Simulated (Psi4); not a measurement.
# Si2H4ClF (SMILES F[SiH]([SiH3])Cl) at SVWN5/def2-SVP, part 2 of 2

Psi4 1.11. The steps go on from the part before.

**3. The distorted shape: energy and forces at SVWN5/def2-SVP**

clfh4si2.xyz reads:

```xyz
8
ClFH4Si2
F     -1.475946     1.670392     0.269905
Si    -0.529846     0.686392    -0.558995
Si     0.392054    -0.919408     0.870005
Cl    -1.681046    -0.256508    -1.967195
H      0.596600     1.655400    -1.392300
H      1.208754    -0.257508     1.921005
H      1.256554    -1.820208     0.064305
H     -0.703546    -1.700508     1.498305
```

job.py reads:

```python
import psi4

psi4.set_memory('2200 MB')
psi4.set_num_threads(1)
psi4.set_output_file('run.log', False)

with open('clfh4si2.xyz') as f:
    atoms = ''.join(f.readlines()[2:])
m = psi4.geometry('0 1\n' + atoms + 'symmetry c1\nno_reorient\nno_com')

psi4.set_options({
    'basis': 'def2-SVP',
    'puream': True,
    'e_convergence': 1e-09,
    'd_convergence': 1e-08,
    'scf_type': 'pk',
    'dft_radial_points': 99,
    'dft_spherical_points': 590,
})

result = psi4.gradient("scf", dft_functional={"name": "SVWN5", "x_functionals": {"LDA_X": {}}, "c_functionals": {"LDA_C_VWN": {}}})
print('gradient / Eh bohr^-1')
print(result.np.round(6))
```

Command:

```console
$ python job.py
```

run.log:

```text
[-0.03932123 -0.01381226  0.02683387]
 [ 0.0030096  -0.00666914  0.00560691]
 [ 0.00124984  0.00159225  0.00100425]
 [ 0.02773116  0.02426436 -0.02153012]
 [-0.00346322 -0.00291462 -0.00459229]
 [-0.00364965  0.00393293  0.0037501 ]
 [ 0.00519747  0.00338956 -0.00262692]]

    h
    h
    h

    -----------------------------------------------------------------------

    Memory:     2.0 GiB
    Threads:    1
                ecpint, einsums, f̶o̶r̶t̶e̶, gauxc, gcp, g̶d̶m̶a̶, geometric, g̶p̶u̶_̶d̶f̶c̶c̶,
                i̶n̶t̶e̶g̶r̶a̶t̶o̶r̶x̶x̶, i̶p̶i̶, libefp, m̶d̶i̶, m̶p̶2̶d̶, m̶r̶c̶c̶, ooo,
                o̶p̶e̶n̶f̶e̶r̶m̶i̶o̶n̶p̶s̶i̶4̶, pcmsolver, p̶s̶i̶4̶f̶o̶c̶k̶c̶i̶, p̶s̶i̶x̶a̶s̶,
                p̶y̶e̶i̶n̶s̶u̶m̶s̶, r̶e̶s̶p̶, s̶i̶m̶i̶n̶t̶, s̶n̶s̶m̶p̶2̶,
                v̶2̶r̶d̶m̶_̶c̶a̶s̶s̶c̶f̶

gradient() will perform analytic gradient computation.

   => Loading Basis Set <=

    Name: DEF2-SVP
    Role: ORBITAL
    Keyword: BASIS

         ---------------------------------------------------------
                                   SCF
                              RKS Reference
                        1 Threads,   2098 MiB Core
         ---------------------------------------------------------

  ==> Geometry <==

    Molecular point group: c1
    Full point group: C1

    Geometry (in Angstrom), charge = 0, multiplicity = 1:

       Center              X                  Y                   Z               Mass
    ------------   -----------------  -----------------  -----------------  -----------------
         F           -1.475946000000     1.670392000000     0.269905000000    18.998403162730
         SI          -0.529846000000     0.686392000000    -0.558995000000    27.976926534650
         SI           0.392054000000    -0.919408000000     0.870005000000    27.976926534650
         CL          -1.681046000000    -0.256508000000    -1.967195000000    34.968852682000
         H            0.596600000000     1.655400000000    -1.392300000000     1.007825032230
         H            1.208754000000    -0.257508000000     1.921005000000     1.007825032230
         H            1.256554000000    -1.820208000000     0.064305000000     1.007825032230
         H           -0.703546000000    -1.700508000000     1.498305000000     1.007825032230

  Running in c1 symmetry.

  Rotational constants: A =      0.12993  B =      0.05142  C =      0.04147 [cm^-1]
  Rotational constants: A =   3895.30216  B =   1541.49116  C =   1243.09802 [MHz]
  Nuclear repulsion =  275.122489820201224

  Charge       = 0
  Multiplicity = 1
  Electrons    = 58
  Nalpha       = 29
  Nbeta        = 29

  ==> Algorithm <==

  SCF Algorithm Type is PK.
  DIIS enabled.
  MOM disabled.
  Fractional occupation disabled.
  Guess Type is SAD.
  Energy threshold   = 1.00e-09
  Density threshold  = 1.00e-08
  Integral threshold = 1.00e-12

  ==> Primary Basis <==

  Basis Set: DEF2-SVP
    Blend: DEF2-SVP
    Number of shells: 42
    Number of basis functions: 88
    Number of Cartesian functions: 92
    Spherical Harmonics?: true
    Max angular momentum: 2

  ==> DFT Potential <==

   => LibXC <=

    Version 7.1.2

   => Composite Functional: SVWN5 <=

    Slater exchange
    Vosko, Wilk & Nusair (VWN5)

    Deriv               =              1
    GGA                 =          FALSE
    Meta                =          FALSE

    Exchange Hybrid     =          FALSE
    MP2 Hybrid          =          FALSE

   => Exchange Functionals <=

    1.0000         XC_LDA_X

   => Correlation Functionals <=

    1.0000     XC_LDA_C_VWN

   => LibXC Density Thresholds  <==

    XC_LDA_C_VWN:  1.00E-15
    XC_LDA_X:  1.00E-15

   => Molecular Quadrature <=

    Radial Scheme          =       TREUTLER
    Pruning Scheme         =           NONE
    Nuclear Scheme         =       TREUTLER

    Blocking Scheme        =         OCTREE
    BS radius alpha        =              1
    Pruning alpha          =              1
    Radial Points          =             99
    Spherical Points       =            590
    Total Points           =         441525
    Total Blocks           =           3163
    Max Points             =            256
    Max Functions          =             85
    Weights Tolerance      =       1.00E-15

  ==> Integral Setup <==

  Using in-core PK algorithm.
   Calculation information:
      Number of atoms:                   8
      Number of AO shells:              42
      Number of primitives:             86
      Number of atomic orbitals:        92
      Number of basis functions:        88

      Integral cutoff                 1.00e-12
      Number of threads:                 1

  Performing in-core PK
  Using 15338972 doubles for integral storage.
  We computed 334037 shell quartets total.
  Whereas there are 408156 unique shell quartets.

  ==> DiskJK: Disk-Based J/K Matrices <==

    J tasked:                  Yes
    K tasked:                   No
    wK tasked:                  No
    Memory [MiB]:             1377
    Schwarz Cutoff:          1E-12

  Cached 100.0% of DFT collocation blocks in 0.191 [GiB].

  Minimum eigenvalue in the overlap matrix is 6.1433319356E-03.
  Reciprocal condition number of the overlap matrix is 1.4286028308E-03.
    Using symmetric orthogonalization.

  ==> Pre-Iterations <==

  SCF Guess: Superposition of Atomic Densities via on-the-fly atomic UHF (no occupation information).

   -------------------------
    Irrep   Nso     Nmo
   -------------------------
     A         88      88
   -------------------------
    Total      88      88
   -------------------------

  ==> Iterations <==

                        Total Energy        Delta E     RMS |[F,P]|

   @RKS iter SAD: -1136.34451401938713   -1.13634e+03   0.00000e+00
   @RKS iter   1: -1136.54064002845189   -1.96126e-01   5.02408e-03 DIIS/ADIIS
   @RKS iter   2: -1136.46724996904641    7.33901e-02   7.75796e-03 DIIS/ADIIS
   @RKS iter   3: -1136.63448242055074   -1.67232e-01   1.85357e-03 DIIS/ADIIS
   @RKS iter   4: -1136.64565872092999   -1.11763e-02   3.07077e-04 DIIS/ADIIS
   @RKS iter   5: -1136.64611220980896   -4.53489e-04   7.01220e-05 DIIS
   @RKS iter   6: -1136.64613891850240   -2.67087e-05   2.77411e-05 DIIS
   @RKS iter   7: -1136.64614225800983   -3.33951e-06   7.07791e-06 DIIS
   @RKS iter   8: -1136.64614251247326   -2.54463e-07   1.37191e-06 DIIS
   @RKS iter   9: -1136.64614252099136   -8.51810e-09   2.93526e-07 DIIS
   @RKS iter  10: -1136.64614252139540   -4.04043e-10   6.66451e-08 DIIS
   @RKS iter  11: -1136.64614252141587   -2.04636e-11   1.09788e-08 DIIS
   @RKS iter  12: -1136.64614252141700   -1.13687e-12   3.61721e-09 DIIS
  Energy and wave function converged.

  ==> Post-Iterations <==

   Electrons on quadrature grid:
      Ntotal   =   57.9999982617 ; deviation = -1.738e-06

    Orbital Energies [Eh]
    ---------------------

    Doubly Occupied:

       1A   -100.279247     2A    -65.182612     3A    -65.107851
       4A    -24.097833     5A     -9.143913     6A     -7.007717
       7A     -7.000811     8A     -7.000236     9A     -5.095525
      10A     -5.034696    11A     -3.542450    12A     -3.540200
      13A     -3.537428    14A     -3.478582    15A     -3.478141
      16A     -3.478094    17A     -1.068012    18A     -0.762935
      19A     -0.527500    20A     -0.481671    21A     -0.412710
      22A     -0.403651    23A     -0.395971    24A     -0.336411
      25A     -0.330815    26A     -0.320624    27A     -0.314058
      28A     -0.299384    29A     -0.259323

    Virtual:

      30A     -0.049767    31A     -0.040499    32A     -0.023008
      33A      0.021105    34A      0.032778    35A      0.035899
      36A      0.050554    37A      0.155196    38A      0.215420
      39A      0.244929    40A      0.261230    41A      0.266680
      42A      0.289156    43A      0.306615    44A      0.331577
      45A      0.382072    46A      0.414918    47A      0.429762
      48A      0.452807    49A      0.467174    50A      0.498383
      51A      0.510600    52A      0.513229    53A      0.529544
      54A      0.571713    55A      0.634363    56A      0.661080
      57A      0.722503    58A      0.731767    59A      0.759759
      60A      0.766832    61A      0.821556    62A      0.832916
      63A      0.866791    64A      0.910113    65A      0.916452
      66A      0.923418    67A      1.160904    68A      1.187885
      69A      1.207246    70A      1.252670    71A      1.294602
      72A      1.421547    73A      1.426677    74A      1.469988
      75A      1.510078    76A      1.569441    77A      1.637207
      78A      1.646913    79A      1.672275    80A      1.848360
      81A      1.896116    82A      2.099628    83A      2.101716
      84A      2.963690    85A      2.963858    86A      3.041479
      87A      3.041597    88A      3.417569

    Final Occupation by Irrep:
              A
    DOCC [    29 ]
    NA   [    29 ]
    NB   [    29 ]

  @RKS Final Energy: -1136.64614252141700

   => Energetics <=

    Nuclear Repulsion Energy =            275.1224898202012241
    One-Electron Energy =               -2127.0770581793494785
    Two-Electron Energy =                 792.7912611466215367
    DFT Exchange-Correlation Energy =     -77.4828353088902304
    Empirical Dispersion Energy =           0.0000000000000000
    VV10 Nonlocal Energy =                  0.0000000000000000
    Total Energy =                      -1136.6461425214170049

Computation Completed

Properties will be evaluated at   0.000000,   0.000000,   0.000000 [a0]

Properties computed using the SCF density matrix

 Multipole Moments:

 ------------------------------------------------------------------------------------
     Multipole            Electronic (a.u.)      Nuclear  (a.u.)        Total (a.u.)
 ------------------------------------------------------------------------------------

 L = 1.  Multiply by 2.5417464519 to convert [e a0] to [Debye]
 Dipole X            :         78.7408585          -78.2951744            0.4456841
 Dipole Y            :        -10.2726798            9.9925770           -0.2801029
 Dipole Z            :         46.6274177          -46.4262529            0.2011648
 Magnitude           :                                                    0.5635239

 ------------------------------------------------------------------------------------

	total time  =          9 seconds =       0.15 minutes

         ------------------------------------------------------------
                                   SCF GRAD
         ------------------------------------------------------------

  ==> Geometry <==

    Molecular point group: c1
    Full point group: C1

    Geometry (in Angstrom), charge = 0, multiplicity = 1:

       Center              X                  Y                   Z               Mass
    ------------   -----------------  -----------------  -----------------  -----------------
         F           -1.475946000000     1.670392000000     0.269905000000    18.998403162730
         SI          -0.529846000000     0.686392000000    -0.558995000000    27.976926534650
         SI           0.392054000000    -0.919408000000     0.870005000000    27.976926534650
         CL          -1.681046000000    -0.256508000000    -1.967195000000    34.968852682000
         H            0.596600000000     1.655400000000    -1.392300000000     1.007825032230
         H            1.208754000000    -0.257508000000     1.921005000000     1.007825032230
         H            1.256554000000    -1.820208000000     0.064305000000     1.007825032230
         H           -0.703546000000    -1.700508000000     1.498305000000     1.007825032230

  Nuclear repulsion =  275.122489820201224

  ==> Basis Set <==

  Basis Set: DEF2-SVP
    Blend: DEF2-SVP
    Number of shells: 42
    Number of basis functions: 88
    Number of Cartesian functions: 92
    Spherical Harmonics?: true
    Max angular momentum: 2

  ==> DirectJKGrad: Integral-Direct SCF Gradients <==

    Gradient:                    1
    J tasked:                  Yes
    K tasked:                   No
    wK tasked:                  No
    Integrals threads:           1
    Schwarz Cutoff:          1E-12

  ==> DFT Potential <==

   => LibXC <=

    Version 7.1.2

   => Composite Functional: SVWN5 <=

    Slater exchange
    Vosko, Wilk & Nusair (VWN5)

    Deriv               =              1
    GGA                 =          FALSE
    Meta                =          FALSE

    Exchange Hybrid     =          FALSE
    MP2 Hybrid          =          FALSE

   => Exchange Functionals <=

    1.0000         XC_LDA_X

   => Correlation Functionals <=

    1.0000     XC_LDA_C_VWN

   => LibXC Density Thresholds  <==

    XC_LDA_C_VWN:  1.00E-15
    XC_LDA_X:  1.00E-15

   => Molecular Quadrature <=

    Radial Scheme          =       TREUTLER
    Pruning Scheme         =           NONE
    Nuclear Scheme         =       TREUTLER

    Blocking Scheme        =         OCTREE
    BS radius alpha        =              1
    Pruning alpha          =              1
    Radial Points          =             99
    Spherical Points       =            590
    Total Points           =         441525
    Total Blocks           =           3163
    Max Points             =            256
    Max Functions          =             85
    Weights Tolerance      =       1.00E-15

  -Total Gradient:
     Atom            X                  Y                   Z
    ------   -----------------  -----------------  -----------------
       1        0.009224028882    -0.009785274132    -0.008464406295
       2       -0.039321233679    -0.013812262996     0.026833867430
       3        0.003009603193    -0.006669141584     0.005606907070
       4        0.001249841712     0.001592246066     0.001004248660
       5        0.027731161547     0.024264357141    -0.021530123226
       6       -0.003463220432    -0.002914622368    -0.004592286524
       7       -0.003649653552     0.003932928444     0.003750097940
       8        0.005197466177     0.003389563574    -0.002626917003

	total time  =          3 seconds =       0.05 minutes
```

On the terminal:

```text
gradient / Eh bohr^-1
[[ 0.009224 -0.009785 -0.008464]
 [-0.039321 -0.013812  0.026834]
 [ 0.00301  -0.006669  0.005607]
 [ 0.00125   0.001592  0.001004]
 [ 0.027731  0.024264 -0.02153 ]
 [-0.003463 -0.002915 -0.004592]
 [-0.00365   0.003933  0.00375 ]
 [ 0.005197  0.00339  -0.002627]]
```

It took 14 s on 1 thread of Intel Xeon Platinum 8488C (Sapphire Rapids), shared host; peak memory 0.54 GiB.

**4. What came out**

What follows sums up all 2 parts.

At SVWN5/def2-SVP:

```
                                                          quantity           value
                                         first shape: total energy  -1136.65543 Eh
                                        first shape: dipole moment          1.42 D
                                          first shape: HOMO energy        -7.11 eV
                                          first shape: LUMO energy        -1.29 eV
                                        first shape: HOMO–LUMO gap         5.81 eV
                                     distorted shape: total energy  -1136.64614 Eh
                                    distorted shape: dipole moment          1.43 D
                                      distorted shape: HOMO energy        -7.06 eV
                                      distorted shape: LUMO energy        -1.35 eV
                                    distorted shape: HOMO–LUMO gap         5.70 eV
                         distorted shape: largest force on an atom      2.549 eV/Å
energy change with the Si2–H5 bond stretched from 1.481 to 1.704 Å        0.253 eV
```

With the Si2–H5 bond stretched from 1.481 to 1.704 Å the energy rises by 0.25 eV (24.4 kJ/mol). The first shape isn't relaxed at this level, so the change isn't measured from a minimum.
